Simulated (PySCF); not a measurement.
# C₂H₅GaS₂: NMR shifts at several levels of theory, part 2 of 2

PySCF 2.14.0. Atoms count from 0. The steps go on from the part before.

### 10 Nuclear shieldings: LC-wPBE/pcSseg-2

Job settings and geometry (Å):

```
{"job": {"kind": "nmr", "xc": "LC-wPBE", "basis": "pcSseg-2", "pop": false}, "charge": 0, "multiplicity": 1}
C     -0.775616    -0.754595    -0.480442
C     -0.875778     0.644211     0.095155
S      0.538329     1.736506    -0.335082
Ga     2.027694     0.125257    -0.173632
S      0.750642    -1.658286     0.000492
H     -0.831758    -0.723972    -1.579898
H     -1.617835    -1.363215    -0.115792
H     -1.774775     1.140918    -0.302572
H     -0.965027     0.606837     1.191746
H      3.573575     0.226140    -0.174992
```

With the program's defaults for keys left out, this is: GIAO LC-wPBE/pcSseg-2 NMR shielding, non-relativistic, gas phase.

What it wrote:

```text
coarse grid: 42768 points
cycle   1  E = -2799.9887155787  dE =  7.709e-02  |g| = 1.236e+00  |ddm| = 2.393e+00
cycle   2  E = -2799.9674080918  dE =  2.131e-02  |g| = 1.501e+00  |ddm| = 9.191e-01
cycle   3  E = -2800.1137681528  dE = -1.464e-01  |g| = 1.027e-01  |ddm| = 4.299e-01
cycle   4  E = -2800.1150276460  dE = -1.259e-03  |g| = 3.829e-02  |ddm| = 1.029e-01
cycle   5  E = -2800.1154075393  dE = -3.799e-04  |g| = 1.085e-02  |ddm| = 3.916e-02
cycle   6  E = -2800.1154588581  dE = -5.132e-05  |g| = 3.612e-03  |ddm| = 2.341e-02
cycle   7  E = -2800.1154633322  dE = -4.474e-06  |g| = 1.147e-03  |ddm| = 5.967e-03
final grid: 86064 points
cycle   8  E = -2800.1155329065  dE = -5.391e-07  |g| = 5.848e-04  |ddm| = 2.653e-03
cycle   9  E = -2800.1155329697  dE = -6.316e-08  |g| = 4.980e-04  |ddm| = 1.104e-03
cycle  10  E = -2800.1155330439  dE = -7.420e-08  |g| = 7.875e-05  |ddm| = 4.185e-04
cycle  11  E = -2800.1155330495  dE = -5.651e-09  |g| = 4.958e-05  |ddm| = 2.787e-04
cycle  12  E = -2800.1155330503  dE = -7.440e-10  |g| = 1.574e-05  |ddm| = 1.069e-04
converged SCF energy = -2800.1155330503

GIAO shielding tensors (ppm)
atom      isotropic    diamagn.    paramagn.     s11        s22        s33       span
  0 C      151.551     240.391     -88.840    119.957    159.932    174.763     54.806
  1 C      151.732     241.109     -89.377    120.522    160.161    174.512     53.990
  2 S      562.280    1056.077    -493.797    485.763    534.539    666.538    180.775
  3 Ga    1171.746    2642.632   -1470.887   1063.084   1215.624   1236.529    173.445
  4 S      565.800    1056.072    -490.272    487.886    541.109    668.405    180.519
  5 H       28.860      29.472      -0.612     22.572     26.904     37.104     14.532
  6 H       28.318      28.980      -0.662     21.356     26.822     36.776     15.421
  7 H       28.311      29.042      -0.731     21.375     26.819     36.740     15.364
  8 H       28.853      29.889      -1.036     22.552     26.899     37.110     14.558
  9 H       25.064      28.283      -3.219     18.548     19.394     37.250     18.702
```

It took 1.8 min on 1 thread of Arm Neoverse N1, shared host; peak memory 1.4 GiB.

Key values: δ C0 36.7, S2 -63, Ga3 539, H9 6.25, H5 2.73 ppm (means over like atoms).

### 11 Nuclear shieldings: PBE0/6-31G

Same as in step 10 but for these lines:

```diff
@@ -1,2 +1,2 @@
-{"job": {"kind": "nmr", "xc": "LC-wPBE", "basis": "pcSseg-2", "pop": false}, "charge": 0, "multiplicity": 1}
+{"job": {"kind": "nmr", "xc": "PBE0", "basis": "6-31G", "pop": true}, "charge": 0, "multiplicity": 1}
 C     -0.775616    -0.754595    -0.480442
```

Level: GIAO PBE0/6-31G NMR shielding, non-relativistic, gas phase.

What it wrote:

```text
coarse grid: 42768 points
cycle   1  E = -2799.4142689520  dE =  5.941e-02  |g| = 2.834e-01  |ddm| = 3.314e+00
cycle   2  E = -2799.4051416359  dE =  9.127e-03  |g| = 3.536e-01  |ddm| = 1.306e+00
cycle   3  E = -2799.4510202256  dE = -4.588e-02  |g| = 3.367e-02  |ddm| = 6.504e-01
cycle   4  E = -2799.4511654956  dE = -1.453e-04  |g| = 1.189e-02  |ddm| = 4.055e-02
cycle   5  E = -2799.4511826726  dE = -1.718e-05  |g| = 2.110e-03  |ddm| = 1.421e-02
cycle   6  E = -2799.4511841332  dE = -1.461e-06  |g| = 9.546e-04  |ddm| = 6.090e-03
final grid: 86064 points
cycle   7  E = -2799.4512251717  dE =  2.157e-07  |g| = 1.323e-03  |ddm| = 3.101e-03
cycle   8  E = -2799.4512246930  dE =  4.787e-07  |g| = 1.860e-03  |ddm| = 4.006e-03
cycle   9  E = -2799.4512256631  dE = -9.701e-07  |g| = 4.036e-05  |ddm| = 2.328e-03
cycle  10  E = -2799.4512256636  dE = -4.411e-10  |g| = 5.173e-06  |ddm| = 6.180e-05
converged SCF energy = -2799.4512256636

GIAO shielding tensors (ppm)
atom      isotropic    diamagn.    paramagn.     s11        s22        s33       span
  0 C      162.033     250.986     -88.953    126.786    173.000    186.315     59.529
  1 C      162.235     251.127     -88.892    127.527    173.210    185.968     58.441
  2 S      579.840    1056.030    -476.190    433.807    595.123    710.590    276.782
  3 Ga    1586.498    2636.515   -1050.016   1519.898   1613.119   1626.478    106.580
  4 S      583.698    1056.025    -472.327    437.328    603.768    709.998    272.670
  5 H       30.122      30.698      -0.576     23.651     28.093     38.622     14.970
  6 H       29.264      30.482      -1.217     22.072     27.633     38.088     16.015
  7 H       29.262      30.586      -1.324     22.106     27.634     38.047     15.941
  8 H       30.106      30.515      -0.409     23.609     28.075     38.634     15.026
  9 H       25.351      27.910      -2.559     18.308     20.340     37.405     19.097
```

It took 13 s on 1 thread of Arm Neoverse N1, shared host; peak memory 0.58 GiB.

This run: δ C0 37.4, S2 -41, Ga3 456, H9 7.26, H5 2.92 ppm (means over like atoms).

### 12 Comparing the runs: NMR shifts

Shifts (ppm), means over like atoms, with basis size and wall time:

| run | C0 | H9 | H5 | S2 | Ga3 | functions | time |
| --- | --- | --- | --- | --- | --- | --- | --- |
| PBE0/pcSseg-2 | 41.5 | 6.56 | 3.01 | -22 | 523 | 291 | 68 s |
| mPW1PW91/pcSseg-2 | 41.6 | 6.56 | 3.00 | -21 | 524 | 291 | 67 s |
| WP04/pcSseg-2 | 44.6 | 5.94 | 2.88 | -11 | 470 | 291 | 67 s |
| B97-2/pcSseg-2 | 41.8 | 6.49 | 3.02 | -20 | 512 | 291 | 67 s |
| BHandHLYP/pcSseg-2 | 39.7 | 6.25 | 2.85 | -43 | 500 | 291 | 66 s |
| CAM-B3LYP/pcSseg-2 | 40.4 | 6.54 | 2.89 | -15 | 555 | 291 | 93 s |
| wB97X-D/pcSseg-2 | 40.3 | 6.51 | 2.88 | -27 | 542 | 291 | 94 s |
| LC-wPBE/pcSseg-2 | 36.7 | 6.25 | 2.73 | -63 | 539 | 291 | 1.8 min |
| PBE0/6-31G | 37.4 | 7.26 | 2.92 | -41 | 456 | 81 | 13 s |

### 13 Outcome

This closing draws on all 2 parts.

| quantity | value |
| --- | --- |
| point group | C2 |
| rotational constants (main isotopes) | 2.56, 2.42, 1.29 GHz |
| 13C shifts against TMS (PBE0/pcSseg-2, means over atoms taken as alike) | 41.5 ppm |
| 1H shifts against TMS (PBE0/pcSseg-2, means over atoms taken as alike) | 6.56, 3.01 ppm |
| 33S shifts against CS2 (PBE0/pcSseg-2, means over atoms taken as alike) | -22 ppm |
| 71Ga shifts against GaH4- (PBE0/pcSseg-2) | 523 ppm |
| range of the shift of Ga3 | 456 to 555 ppm |

**Reading.** Single values in the summary come from the first sound run of each kind (PBE0/pcSseg-2), which need not be the best level. The start of the PBE0/def2-SVP relaxation was shaken at random by about 0.01 Å, so part of the energy gained, and of the first lengths quoted, undoes that. Relaxing lowered the energy by 0.129 eV in 6 steps; the close pair that moved most is S2–Ga3, from 2.279 to 2.200 Å. At PBE0/pcSseg-2: The widest tensor belongs to S2, S4: span 210 ppm, with a paramagnetic part of -531 ppm. In ppm, Ga3 moves most: its shift spreads over 99 ppm, from 456 (PBE0/6-31G) to 555 (CAM-B3LYP/pcSseg-2). Spin-orbit coupling is left out, which matters for shieldings and couplings at and beside the heavy atoms.
